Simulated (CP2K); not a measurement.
# PM6 run of SiSbH4ClO (SMILES [OH][SbH][SiH2]Cl)

Aim: the vertical ionisation energy of SiSbH4ClO at PM6, from 2 runs. 

Program for the calculation: CP2K 2026.2.

## (1) Starting point

SiSbH4ClO has 8 atoms, charge 0, and is taken as a singlet. As SMILES, `[OH][SbH][SiH2]Cl`. The shape comes from GFN2-xTB, which is rough for such elements, and wasn't checked as a minimum. This is one conformer, not always the lowest.

Bond lengths: O1–Sb2 1.983 Å, Sb2–Si3 2.543 Å, Si3–Cl4 2.029 Å, O1–H5 0.955 Å, Sb2–H6 1.724 Å, Si3–H7 1.465 Å, Si3–H8 1.459 Å. Angles: O1–Sb2–Si3 86.9°, Sb2–Si3–Cl4 105.8°, O1–Sb2–H6 93.0°, Si3–Sb2–H6 89.1°, Sb2–O1–H5 113.3°, Sb2–Si3–H7 115.7°, Sb2–Si3–H8 114.9°, Cl4–Si3–H7 105.8°, Cl4–Si3–H8 106.7°, H7–Si3–H8 107.2°.

## (2) Energy and gradient at PM6

Contents of molecule.xyz:

```xyz
8

O     -1.447620     1.145580    -0.735340
Sb     0.399400     1.452560    -0.083170
Si     0.594870    -1.072960     0.140630
Cl     2.037870    -1.632400    -1.170760
H     -1.911100     1.952860    -0.948930
H     -0.099350     1.533090     1.565470
H      1.034970    -1.563020     1.449100
H     -0.609050    -1.815710    -0.217000
```

Contents of molecule.inp:

```
&GLOBAL
  PROJECT molecule
  RUN_TYPE ENERGY_FORCE
  PRINT_LEVEL MEDIUM
&END GLOBAL
&FORCE_EVAL
  METHOD QS
  &DFT
    CHARGE 0
    MULTIPLICITY 1
    # Quickstep
    &QS
      METHOD PM6
      EPS_DEFAULT 1.0E-10
      &SE
        &COULOMB
          CUTOFF [angstrom] 50
          RC_RANGE [angstrom] 0
        &END COULOMB
        &EXCHANGE
          CUTOFF [angstrom] 50
          RC_RANGE [angstrom] 0
        &END EXCHANGE
      &END SE
    &END QS
    &POISSON
      PERIODIC NONE
      POISSON_SOLVER ANALYTIC
    &END POISSON
    &SCF
      SCF_GUESS ATOMIC
      EPS_SCF 1.0E-06
      MAX_SCF 30
      &OT ON
        MINIMIZER DIIS
        PRECONDITIONER FULL_ALL
      &END OT
      &OUTER_SCF
        EPS_SCF 1.0E-06
        MAX_SCF 5
      &END OUTER_SCF
    &END SCF
    # extra output
    &PRINT
      &MOMENTS
        PERIODIC F
        REFERENCE COM
        MAX_MOMENT 1
      &END MOMENTS
      &MO_CUBES
        NLUMO 3
        NHOMO -1
        WRITE_CUBE F
      &END MO_CUBES
      &HIRSHFELD OFF
      &END HIRSHFELD
    &END PRINT
  &END DFT
  # structure
  &SUBSYS
    &CELL
      ABC [angstrom] 15.9 15.8 14.7
      PERIODIC NONE
    &END CELL
    &TOPOLOGY
      COORD_FILE_NAME molecule.xyz
      COORD_FILE_FORMAT XYZ
      &CENTER_COORDINATES
      &END CENTER_COORDINATES
    &END TOPOLOGY
  &END SUBSYS
  # extra output
  &PRINT
    &FORCES ON
    &END FORCES
  &END PRINT
&END FORCE_EVAL
```

The run is started by

```
$ OMP_NUM_THREADS=1 cp2k.psmp -i molecule.inp -o molecule.out
```

Output:

```text
CP2K| version string:                                       CP2K version 2026.2
[...]
 GLOBAL| Method name                                                        CP2K
[...]
 GLOBAL| Run type                                                   ENERGY_FORCE
[...]
                             - Atoms:                                          8
[...]
                             - Spherical basis functions:                     35
[...]
 Number of electrons:                                                         26
[...]
     1 OT DIIS     0.15E+00    0.0     0.32364786       -25.2098920504 -2.52E+01
[...]
    12 OT DIIS     0.15E+00    0.0     0.00000097       -29.4127200593 -4.39E-10
  *** SCF run converged in    12 steps ***
  Core-core repulsion energy [eV]:                           1231.82095636318286
  Core Hamiltonian energy [eV]:                             -1299.62169755818695
  Two-electron integral energy [eV]:                        -1465.12014920639876
  Electronic energy [eV]:                                   -2032.18177216138656
  Total energy [eV]:                                         -800.36081579820348
  Atomic reference energy [eV]:                               797.28952583925445
  Heat of formation [kcal/mol]:                               -70.82563461547659
[...]
 SE_DIPOLE| Moment [Debye]         -0.26985398      -2.96809111      -2.21135778
 SE_DIPOLE| Derivative [a.u.]       0.00000000       0.00000000       0.00000000
 *** WARNING in qs_scf_post_se.F:140 :: Printing of MO cube files not ***
 *** implemented for Semi-Empirical method.                           ***
 ENERGY| Total FORCE_EVAL ( QS ) energy [hartree]            -29.412720059376667
 FORCES| Atomic forces [hartree/bohr]
 FORCES|   Atom     x               y               z               |f|
 FORCES|      1 -4.50614645E-02  2.20953106E-02 -1.85441824E-02   5.35035048E-02
 FORCES|      2  4.84215595E-02  2.33368016E-03  3.01338941E-02   5.70801635E-02
 FORCES|      3 -2.08340655E-03  5.53689840E-03  7.44415940E-03   9.50859274E-03
 FORCES|      4  2.58696719E-02 -1.82433298E-02 -2.13390481E-02   3.81760917E-02
 FORCES|      5 -2.02861199E-02 -1.13549926E-02 -7.81572643E-03   2.45264775E-02
 FORCES|      6  1.55219603E-03  5.91936186E-03  1.83815885E-03   6.38959978E-03
 FORCES|      7  1.88143495E-03 -1.68530724E-03  9.51111954E-03   9.84080550E-03
 FORCES|      8 -1.02938715E-02 -4.60162140E-03 -1.22837501E-03   1.13422932E-02
 FORCES| Sum    -5.44703171E-16 -1.11022302E-16  9.71445147E-17
 FORCES| Total atomic force                                       5.64326637E-16
[...]
```

Wall time 0.6 s (1 thread of Arm Neoverse V1, shared host).

## (3) The doublet cation

molecule.xyz is that of step 2.

Contents of job.inp:

```
&FORCE_EVAL
  METHOD QUICKSTEP
  &DFT
    CHARGE 1
    MULTIPLICITY 2
    LSD T
    &QS
      METHOD PM6
      EPS_DEFAULT 1.0E-10
      &SE
        &COULOMB
          CUTOFF [angstrom] 50
          RC_RANGE [angstrom] 0
        &END COULOMB
        &EXCHANGE
          CUTOFF [angstrom] 50
          RC_RANGE [angstrom] 0
        &END EXCHANGE
      &END SE
    &END QS
    &POISSON
      PERIODIC NONE
      POISSON_SOLVER ANALYTIC
    &END POISSON
    &SCF
      SCF_GUESS ATOMIC
      EPS_SCF 1.0E-06
      MAX_SCF 150
      ADDED_MOS 8
      &DIAGONALIZATION
        ALGORITHM STANDARD
      &END DIAGONALIZATION
      &MIXING
        METHOD DIRECT_P_MIXING
        ALPHA 0.4
      &END MIXING
    &END SCF
    &PRINT
      &MOMENTS
        PERIODIC F
        REFERENCE COM
        MAX_MOMENT 1
      &END MOMENTS
      &MO ON
        ENERGIES T
        OCCUPATION_NUMBERS T
        NDIGITS 6
        &EACH
          QS_SCF 0
        &END EACH
        ADD_LAST NUMERIC
      &END MO
      &HIRSHFELD OFF
      &END HIRSHFELD
    &END PRINT
  &END DFT
  &SUBSYS
    &CELL
      ABC [angstrom] 15.9 15.8 14.7
      PERIODIC NONE
    &END CELL
    &TOPOLOGY
      COORD_FILE_NAME molecule.xyz
      COORD_FILE_FORMAT XYZ
      &CENTER_COORDINATES
      &END CENTER_COORDINATES
    &END TOPOLOGY
  &END SUBSYS
  &PRINT
    &FORCES ON
    &END FORCES
  &END PRINT
&END FORCE_EVAL
&GLOBAL
  PROJECT job
  RUN_TYPE ENERGY_FORCE
  PRINT_LEVEL MEDIUM
&END GLOBAL
```

The run is started by

```
$ OMP_NUM_THREADS=1 cp2k.psmp -i job.inp > job.out 2>&1
```

Output:

```text
CP2K| version string:                                       CP2K version 2026.2
[...]
 GLOBAL| Method name                                                        CP2K
[...]
 GLOBAL| Run type                                                   ENERGY_FORCE
[...]
                             - Atoms:                                          8
[...]
                             - Spherical basis functions:                     35
[...]
 Number of electrons:                                                         13
[...]
     1 P_Mix/Diag. 0.40E+00    0.0     0.46842829       -26.0164132868 -2.60E+01
[...]
    20 DIIS/Diag.  0.21E-06    0.0     0.00000097       -29.0940515404 -4.38E-11
  *** SCF run converged in    20 steps ***
  Core-core repulsion energy [eV]:                           1231.82095636318286
  Core Hamiltonian energy [eV]:                             -1267.10003198514369
  Two-electron integral energy [eV]:                        -1512.82065757123132
  Electronic energy [eV]:                                   -2023.51036077075923
  Total energy [eV]:                                         -791.68940440757638
  Atomic reference energy [eV]:                               797.28952583925445
  Heat of formation [kcal/mol]:                               129.14187837154296
[...]
 SE_DIPOLE| Moment [Debye]         -0.06762744      -3.73338725      -2.75390526
 SE_DIPOLE| Derivative [a.u.]       0.00000000       0.00000000       0.00000000
 ENERGY| Total FORCE_EVAL ( QS ) energy [hartree]            -29.094051540378167
 FORCES| Atomic forces [hartree/bohr]
 FORCES|   Atom     x               y               z               |f|
 FORCES|      1 -1.25131075E-02  2.58563756E-02 -1.17467712E-02   3.10341208E-02
 FORCES|      2  2.17344659E-02 -3.83860622E-04  2.73411001E-02   3.49295020E-02
 FORCES|      3  1.88050738E-02 -3.70979771E-02 -6.18870563E-03   4.20498606E-02
 FORCES|      4  1.21403452E-02 -9.13560860E-03 -9.81471314E-03   1.80880049E-02
 FORCES|      5 -3.11379727E-02 -7.70040186E-03 -9.48834686E-03   3.34499366E-02
 FORCES|      6  2.35085643E-03  1.20115778E-02  3.04510752E-03   1.26125813E-02
 FORCES|      7  9.47937134E-04  9.55204759E-03  9.24685737E-03   1.33283371E-02
 FORCES|      8 -1.23275982E-02  6.89784717E-03 -2.39452814E-03   1.43277262E-02
 FORCES| Sum    -1.26634814E-16 -5.55111512E-17  2.77555756E-16
 FORCES| Total atomic force                                       3.10088797E-16
[...]
```

Run time: 0.3 s. Hardware: 1 thread of Arm Neoverse V1, shared host.

## (4) What came out

At PM6:

| quantity | value |
| --- | --- |
| singlet SiSbH4ClO: total energy | -29.41272 Eh |
| singlet SiSbH4ClO: dipole moment | 3.71 D |
| singlet SiSbH4ClO: heat of formation at this unrelaxed shape | -70.8 kcal/mol |
| singlet SiSbH4ClO: largest force on an atom | 2.935 eV/Å |
| doublet cation: total energy | -29.09405 Eh |
| doublet cation: HOMO energy (highest over α and β) | -14.79 eV |
| doublet cation: LUMO energy (lowest over α and β) | -7.97 eV |
| doublet cation: heat of formation at this unrelaxed shape | 129.1 kcal/mol |
| doublet cation: largest force on an atom | 2.162 eV/Å |
| vertical ionisation energy (to the doublet cation) | 8.671 eV |

The vertical ionisation energy comes to 8.67 eV (200 kcal/mol). The largest force (singlet SiSbH4ClO) is 2.94 eV/Å: the shape isn't a stationary point for this species at this level. Mulliken charges (singlet SiSbH4ClO) run from -0.88 on O1 to +0.87 on Sb2.
